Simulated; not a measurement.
# CuH₃Sb, charge +1: a pair, distance and angle

How does the energy of CuH3Sb, charge +1 change over two coordinates at once? A grid of runs gives the map.

Method: RKS B3LYP-D4/def2-TZVPD; program: unnamed code.

### 1 Starting geometry

5 atoms, charge 1, spin multiplicity 1.

Atoms are counted from 1 here; the program's logs count them from 0.

Bond lengths: Cu1–Sb2 2.448 Å, Sb2–H3 1.698 Å, Sb2–H4 1.698 Å, Sb2–H5 1.698 Å. Angles: Cu1–Sb2–H3 116.0°, Cu1–Sb2–H4 116.0°, Cu1–Sb2–H5 116.0°, H3–Sb2–H4 102.3°, H3–Sb2–H5 102.3°, H4–Sb2–H5 102.3°.

As a file:

```
atom    x (Å)    y (Å)    z (Å)
 Cu1   1.6519   0.6148  -1.6361
 Sb2  -0.0298  -0.0112   0.0296
  H3  -1.0281   1.2447   0.5864
  H4   0.5661  -0.6673   1.4781
  H5  -1.1602  -1.1810  -0.4580
```

This geometry comes from a loose relaxation at PBE in a small basis, which is not shown.

### 2 Geometry optimisation

Input file input.yaml:

```yaml
crystal:
  periodic: [false, false, false]
  atoms:
    - { symbol: Cu, position_ang: [1.65187, 0.614841, -1.636128] }
    - { symbol: Sb, position_ang: [-0.029813, -0.011211, 0.029582] }
    - { symbol: H, position_ang: [-1.028067, 1.244717, 0.586398] }
    - { symbol: H, position_ang: [0.566113, -0.667272, 1.478126] }
    - { symbol: H, position_ang: [-1.160203, -1.180975, -0.457977] }
total_charge: 1
basis:
  gaussian: { orbitals: def2-TZVPD }
hamiltonian:
  xc: { name: B3LYP }
  dispersion: d4
output:
  forces: true
relax:
  f_tol: 0.003
  max_steps: 120
```

Started as:

```bash
$ dft run input.yaml --threads 1 --pin off --max-ram 2560MiB --backend cpu --events-out ev --progress --plain --runs-dir out
```

Log, shortened:

```text
Warning: RAYON_NUM_THREADS=1 ignored (pool sized by the plan → 1); use --threads N
[...]
Functional definition: B3LYP
[...]
1174 factors; their error is unknown
[...]
mean field -51223.91605193 eV, -1882.4441940910 hartree, gradient 5.2e-5 eV, S^2 0.000000; 0 other end points of the search recorded, 0 dependent functions left out
[...]
reference -51223.91630587 eV, -1882.4442034231 hartree; 27, 27 occupied and 104, 104 virtual orbitals, 1174 factors
relax step   1: F+E_penalty+E_count = -51224.04669901 eV  Δ(F+E_penalty+E_count) = +0.000e0 eV  max|allowed force component| = 4.729e-1 eV/Å  Δτ_max = 0.0000 Å  (33 SCF iters, accepted)
[...]
relax step   4: F+E_penalty+E_count = -51224.06217768 eV  Δ(F+E_penalty+E_count) = -7.198e-5 eV  max|allowed force component| = 3.172e-3 eV/Å  Δτ_max = 0.0030 Å  (37 SCF iters, accepted)
[...]
relax step   5: F+E_penalty+E_count = -51224.06217840 eV  Δ(F+E_penalty+E_count) = -7.227e-7 eV  max|allowed force component| = 8.032e-5 eV/Å  Δτ_max = 0.0003 Å  (38 SCF iters, accepted)
1174 factors; their error is unknown
[...]
mean field -51223.93176869 eV, -1882.4447716712 hartree, gradient 6.0e-6 eV, S^2 0.000000; 1 other end points of the search recorded, 0 dependent functions left out
[...]
reference -51223.93202248 eV, -1882.4447809981 hartree; 27, 27 occupied and 104, 104 virtual orbitals, 1174 factors
Total energy: -51224.06243220 eV, -1882.4495734668 hartree
Atom 0 at     1.673812     0.622888    -1.657793 Å, force     0.000080     0.000028    -0.000078 eV/Å
Atom 1 at    -0.039677    -0.014785     0.039291 Å, force    -0.000080    -0.000026     0.000076 eV/Å
Atom 2 at    -1.026903     1.227554     0.589925 Å, force     0.000000    -0.000003     0.000002 eV/Å
Atom 3 at     0.550163    -0.663695     1.471844 Å, force    -0.000000     0.000001     0.000000 eV/Å
Atom 4 at    -1.157495    -1.171862    -0.443266 Å, force     0.000000     0.000000     0.000000 eV/Å
Dipole moment:     0.315736     0.117492    -0.312710 e Å
```

Wall time 17 s (1 thread of AMD EPYC 9R45 (Zen 5), shared host); peak memory 0.31 GiB.

Energy and force along the way:

```
step  energy from step 1 (eV)  largest force component (eV/Å)
   1                   0.0000                          0.4729
   2                  -0.0122                          0.1503
   3                  -0.0154                          0.0221
   4                  -0.0155                          0.0032
   5                  -0.0155                          0.0001
```

Bond lengths before and after, largest changes first:

```
   bond  before (Å)  after (Å)  change (Å)
Cu1–Sb2       2.448      2.495      +0.046
 Sb2–H3       1.698      1.680      -0.019
 Sb2–H5       1.698      1.680      -0.019
 Sb2–H4       1.698      1.680      -0.019
```

### 3 Reference: SbH3 by itself

Input file input.yaml:

```yaml
crystal:
  periodic: [false, false, false]
  atoms:
    - { symbol: Sb, position_ang: [-0.039677, -0.014785, 0.039291] }
    - { symbol: H, position_ang: [-1.026903, 1.227554, 0.589925] }
    - { symbol: H, position_ang: [0.550163, -0.663695, 1.471844] }
    - { symbol: H, position_ang: [-1.157495, -1.171862, -0.443266] }
basis:
  gaussian: { orbitals: def2-TZVPD }
hamiltonian:
  xc: { name: B3LYP }
  dispersion: d4
output:
  forces: true
```

Started as:

```bash
$ dft run input.yaml --threads 1 --pin off --max-ram 2560MiB --backend cpu --events-out ev --progress --plain --runs-dir out
```

Log, shortened:

```text
Warning: RAYON_NUM_THREADS=1 ignored (pool sized by the plan → 1); use --threads N
[...]
[... 1 set-up line as earlier in the session ...]
[...]
636 factors; their error is unknown
[...]
mean field -6588.14517260 eV, -242.1098694879 hartree, gradient 3.5e-5 eV, S^2 0.000000; 0 other end points of the search recorded, 0 dependent functions left out
[...]
reference -6588.14538504 eV, -242.1098772947 hartree; 13, 13 occupied and 70, 70 virtual orbitals, 636 factors
Total energy: -6588.21358435 eV, -242.1123835734 hartree
Atom 0 at    -0.039677    -0.014785     0.039291 Å, force     1.397657     0.520016    -1.384242 eV/Å
Atom 1 at    -1.026903     1.227554     0.589925 Å, force    -0.500525    -0.070522     0.465019 eV/Å
Atom 2 at     0.550163    -0.663695     1.471844 Å, force    -0.387186    -0.206481     0.528447 eV/Å
Atom 3 at    -1.157495    -1.171862    -0.443266 Å, force    -0.509946    -0.243012     0.390775 eV/Å
Dipole moment:    -0.021711    -0.008084     0.021505 e Å
```

It took 0.67 s on 1 thread of AMD EPYC 9R45 (Zen 5), shared host; peak memory 0.14 GiB.

### 4 Reference: Cu+ by itself

Input file input.yaml:

```yaml
crystal:
  periodic: [false, false, false]
  atoms:
    - { symbol: Cu, position_ang: [1.673812, 0.622888, -1.657793] }
total_charge: 1
basis:
  gaussian: { orbitals: def2-TZVPD }
hamiltonian:
  xc: { name: B3LYP }
```

Started as:

```bash
$ dft run input.yaml --threads 1 --pin off --max-ram 2560MiB --backend cpu --events-out ev --progress --plain --runs-dir out
```

Log:

```text
Warning: RAYON_NUM_THREADS=1 ignored (pool sized by the plan → 1); use --threads N
Engine: dft, x86_64-unknown-linux-gnu
[... 1 set-up line as earlier in the session ...]
  parameter a0 = 0.2
  parameter ax = 0.72
  parameter ac = 0.81
  exchange = (1 - a0 - ax)*slater_x + ax*b88_x + a0*exact_x
  correlation = (1 - ac)*vwn_rpa_c + ac*lyp_c
323 factors; integrals over basis functions are off by at most 1.3e-4 eV
mean field evaluation 1: about -44599.7678 eV, gradient 2.2e2 eV
mean field evaluation 2: about -43783.7084 eV, gradient 6.2e2 eV
mean field evaluation 4: about -44630.4462 eV, gradient 6.2e1 eV
mean field evaluation 8: about -44633.3845 eV, gradient 8.6e-1 eV
mean field -44633.38505514 eV, -1640.2466471815 hartree, gradient 6.7e-5 eV, S^2 0.000000; 0 other end points of the search recorded, 0 dependent functions left out
reference -44633.38521491 eV, -1640.2466530529 hartree; 14, 14 occupied and 34, 34 virtual orbitals, 323 factors
Total energy: -44633.38521491 eV, -1640.2466530529 hartree
```

Run time: 0.29 s. Hardware: 1 thread of AMD EPYC 9R45 (Zen 5), shared host; peak memory 0.096 GiB.

### 5 The grid

- distance Sb2···Cu1: 11 values from 2.095 to 4.095 Å
- turn of Cu1 about Sb2: 11 values from −120 to 120 °

Nothing else is relaxed (both partners rigid). Energies count from the ion and the molecule far apart, frozen as in the relaxed pair, each in its own basis (no counterpoise correction). Points are written as (first, second).

Of the runs on the grid, 2 are shown in the steps below; the others differ only in the two coordinates.

### 6 Grid point (3.074 Å, −24°)

Input file input.yaml:

```yaml
crystal:
  periodic: [false, false, false]
  atoms:
    - { symbol: Cu, position_ang: [2.70807, 0.938429, -0.956069] }
    - { symbol: Sb, position_ang: [-0.039677, -0.014785, 0.039291] }
    - { symbol: H, position_ang: [-1.026903, 1.227554, 0.589925] }
    - { symbol: H, position_ang: [0.550163, -0.663695, 1.471844] }
    - { symbol: H, position_ang: [-1.157495, -1.171862, -0.443266] }
total_charge: 1
basis:
  gaussian: { orbitals: def2-TZVPD }
hamiltonian:
  xc: { name: B3LYP }
  dispersion: d4
output:
  forces: true
```

Started as:

```bash
$ dft run input.yaml --threads 1 --pin off --max-ram 2560MiB --backend cpu --events-out ev --progress --plain --runs-dir out
```

Log, shortened:

```text
Warning: RAYON_NUM_THREADS=1 ignored (pool sized by the plan → 1); use --threads N
[...]
[... 1 set-up line as earlier in the session ...]
[...]
1174 factors; their error is unknown
[...]
mean field -51223.27644159 eV, -1882.4206888445 hartree, gradient 4.7e-5 eV, S^2 0.000000; 0 other end points of the search recorded, 0 dependent functions left out
[...]
reference -51223.27670310 eV, -1882.4206984550 hartree; 27, 27 occupied and 104, 104 virtual orbitals, 1174 factors
Total energy: -51223.41763515 eV, -1882.4258776122 hartree
Atom 0 at     2.708070     0.938429    -0.956069 Å, force    -1.011907    -0.341015     0.155936 eV/Å
Atom 1 at    -0.039677    -0.014785     0.039291 Å, force     1.267208     0.470262    -0.323081 eV/Å
Atom 2 at    -1.026903     1.227554     0.589925 Å, force    -0.069980     0.001214     0.065552 eV/Å
Atom 3 at     0.550163    -0.663695     1.471844 Å, force    -0.237500    -0.096841     0.206758 eV/Å
Atom 4 at    -1.157495    -1.171862    -0.443266 Å, force     0.052179    -0.033620    -0.105165 eV/Å
Dipole moment:     0.631221     0.215883    -0.226752 e Å
```

Run time: 2.5 s. Hardware: 1 thread of AMD EPYC 9R45 (Zen 5), shared host; peak memory 0.29 GiB.

Energy on the map's scale: −175 kJ/mol.

### 7 The run at (2.466 Å, 0°)

Edit input.yaml of step 6 so:

```diff
@@ -3,3 +3,3 @@
   atoms:
-    - { symbol: Cu, position_ang: [2.70807, 0.938429, -0.956069] }
+    - { symbol: Cu, position_ang: [1.654203, 0.61559, -1.638372] }
     - { symbol: Sb, position_ang: [-0.039677, -0.014785, 0.039291] }
```

Started as:

```bash
$ dft run input.yaml --threads 1 --pin off --max-ram 2560MiB --backend cpu --events-out ev --progress --plain --runs-dir out
```

Log, shortened:

```text
Warning: RAYON_NUM_THREADS=1 ignored (pool sized by the plan → 1); use --threads N
[...]
[... 1 set-up line as earlier in the session ...]
[...]
1174 factors; their error is unknown
[...]
mean field -51223.92860048 eV, -1882.4446552419 hartree, gradient 3.3e-5 eV, S^2 0.000000; 0 other end points of the search recorded, 0 dependent functions left out
[...]
reference -51223.92885384 eV, -1882.4446645527 hartree; 27, 27 occupied and 104, 104 virtual orbitals, 1174 factors
Total energy: -51224.05963911 eV, -1882.4494708228 hartree
Atom 0 at     1.654203     0.615590    -1.638372 Å, force     0.137016     0.050988    -0.135703 eV/Å
Atom 1 at    -0.039677    -0.014785     0.039291 Å, force    -0.137405    -0.051135     0.136089 eV/Å
Atom 2 at    -1.026903     1.227554     0.589925 Å, force     0.000599    -0.001352    -0.000176 eV/Å
Atom 3 at     0.550163    -0.663695     1.471844 Å, force    -0.000941     0.000501    -0.001043 eV/Å
Atom 4 at    -1.157495    -1.171862    -0.443266 Å, force     0.000731     0.000999     0.000833 eV/Å
Dipole moment:     0.311237     0.115818    -0.308255 e Å
```

It took 2.7 s on 1 thread of AMD EPYC 9R45 (Zen 5), shared host; peak memory 0.3 GiB.

On the map this point reads −237 kJ/mol.

### 8 Energy over the grid

115 points were computed, and 6 have no value (skipped by design, atoms too close, or no result). Energies in kJ/mol, from the ion and the molecule far apart, frozen as in the relaxed pair, each in its own basis (no counterpoise correction):

| turn of Cu1 about Sb2 (°) ↓, distance Sb2···Cu1 (Å) → | 2.095 | 2.175 | 2.306 | 2.466 | 2.650 | 2.853 | 3.074 | 3.309 | 3.559 | 3.821 | 4.095 |
| --- | --- | --- | --- | --- | --- | --- | --- | --- | --- | --- | --- |
| 120 | – | – | – | −34 | −114 | −144 | −143 | −131 | −111 | −91 | −74 |
| 96 | 115 | 40 | −43 | −96 | −118 | −118 | −106 | −89 | −71 | −57 | −46 |
| 72 | −34 | −73 | −111 | −128 | −127 | −115 | −100 | −83 | −68 | −55 | −46 |
| 48 | −79 | −118 | −156 | −173 | −171 | −158 | −140 | −121 | −101 | −84 | −69 |
| 24 | −126 | −167 | −204 | −220 | −215 | −198 | −175 | −151 | −126 | −104 | −86 |
| 0 | −145 | −185 | −223 | −237 | −232 | −212 | −188 | −161 | −135 | −111 | −91 |
| −24 | −126 | −167 | −204 | −220 | −215 | −198 | −175 | −151 | −126 | −104 | −86 |
| −48 | −79 | −119 | −156 | −173 | −172 | −158 | −140 | −121 | −101 | −84 | −69 |
| −72 | −34 | −74 | −111 | −128 | −127 | −115 | −100 | −83 | −68 | −55 | −46 |
| −96 | 129 | 50 | −37 | −94 | −118 | −119 | −107 | −91 | −73 | −58 | −47 |
| −120 | – | – | – | −22 | −110 | −143 | −144 | −132 | −112 | −92 | −74 |

On the same grid, largest force on an atom (eV/Å):

```
turn of Cu1 about Sb2 (°) ↓, distance Sb2···Cu1 (Å) →  2.095  2.175  2.306  2.466  2.650  2.853  3.074  3.309  3.559  3.821  4.095
                                                  120      –      –      –    7.9    3.8    3.3    2.9    2.6    2.3    2.1    1.9
                                                   96   13.0    9.6    5.5    4.3    3.7    3.4    3.3    3.0    2.7    2.4    2.1
                                                   72    7.0    5.1    3.2    2.1    1.8    1.8    1.7    1.7    1.6    1.5    1.4
                                                   48    6.3    4.2    2.0    0.8    1.0    1.3    1.4    1.5    1.4    1.3    1.3
                                                   24    6.4    4.3    1.9    0.4    0.9    1.3    1.4    1.5    1.4    1.4    1.3
                                                    0    6.4    4.3    1.9    0.2    0.8    1.2    1.3    1.5    1.4    1.4    1.3
                                                  −24    6.4    4.3    1.9    0.4    0.9    1.3    1.4    1.5    1.4    1.4    1.3
                                                  −48    6.3    4.2    2.0    0.8    1.0    1.3    1.4    1.5    1.4    1.3    1.3
                                                  −72    7.1    5.2    3.2    2.1    1.8    1.8    1.7    1.7    1.6    1.5    1.4
                                                  −96   13.7   10.2    5.9    4.3    3.8    3.4    3.3    3.0    2.8    2.4    2.1
                                                 −120      –      –      –    8.5    3.8    3.3    2.9    2.6    2.3    2.1    1.9
```

### 9 Outcome

```
                                            quantity                                                                     value
                                        lowest point                                                (2.466 Å, 0°), −237 kJ/mol
highest computed point (blank points may lie higher)                              (2.095 Å, −96°), 366 kJ/mol above the lowest
                     largest force on an atom (eV/Å)  0.2 at (2.466 Å, 0°) to 13.7 at (2.095 Å, −96°); 0.2 at the lowest point
                             time for the whole task                                          5.6 min on 1 thread, shared host
```

The lowest computed point is at (2.466 Å, 0°), −237 kJ/mol from the ion and the molecule far apart, frozen as in the relaxed pair, each in its own basis (no counterpoise correction). The grid is coarse, so the true minimum lies between grid points and may sit elsewhere than the lowest one. The highest computed point, (2.095 Å, −96°), lies 366 kJ/mol above the lowest. Between some neighbouring points the energy changes steeply; a change of electronic state there was not ruled out. Without a counterpoise correction the wells come out somewhat too deep.
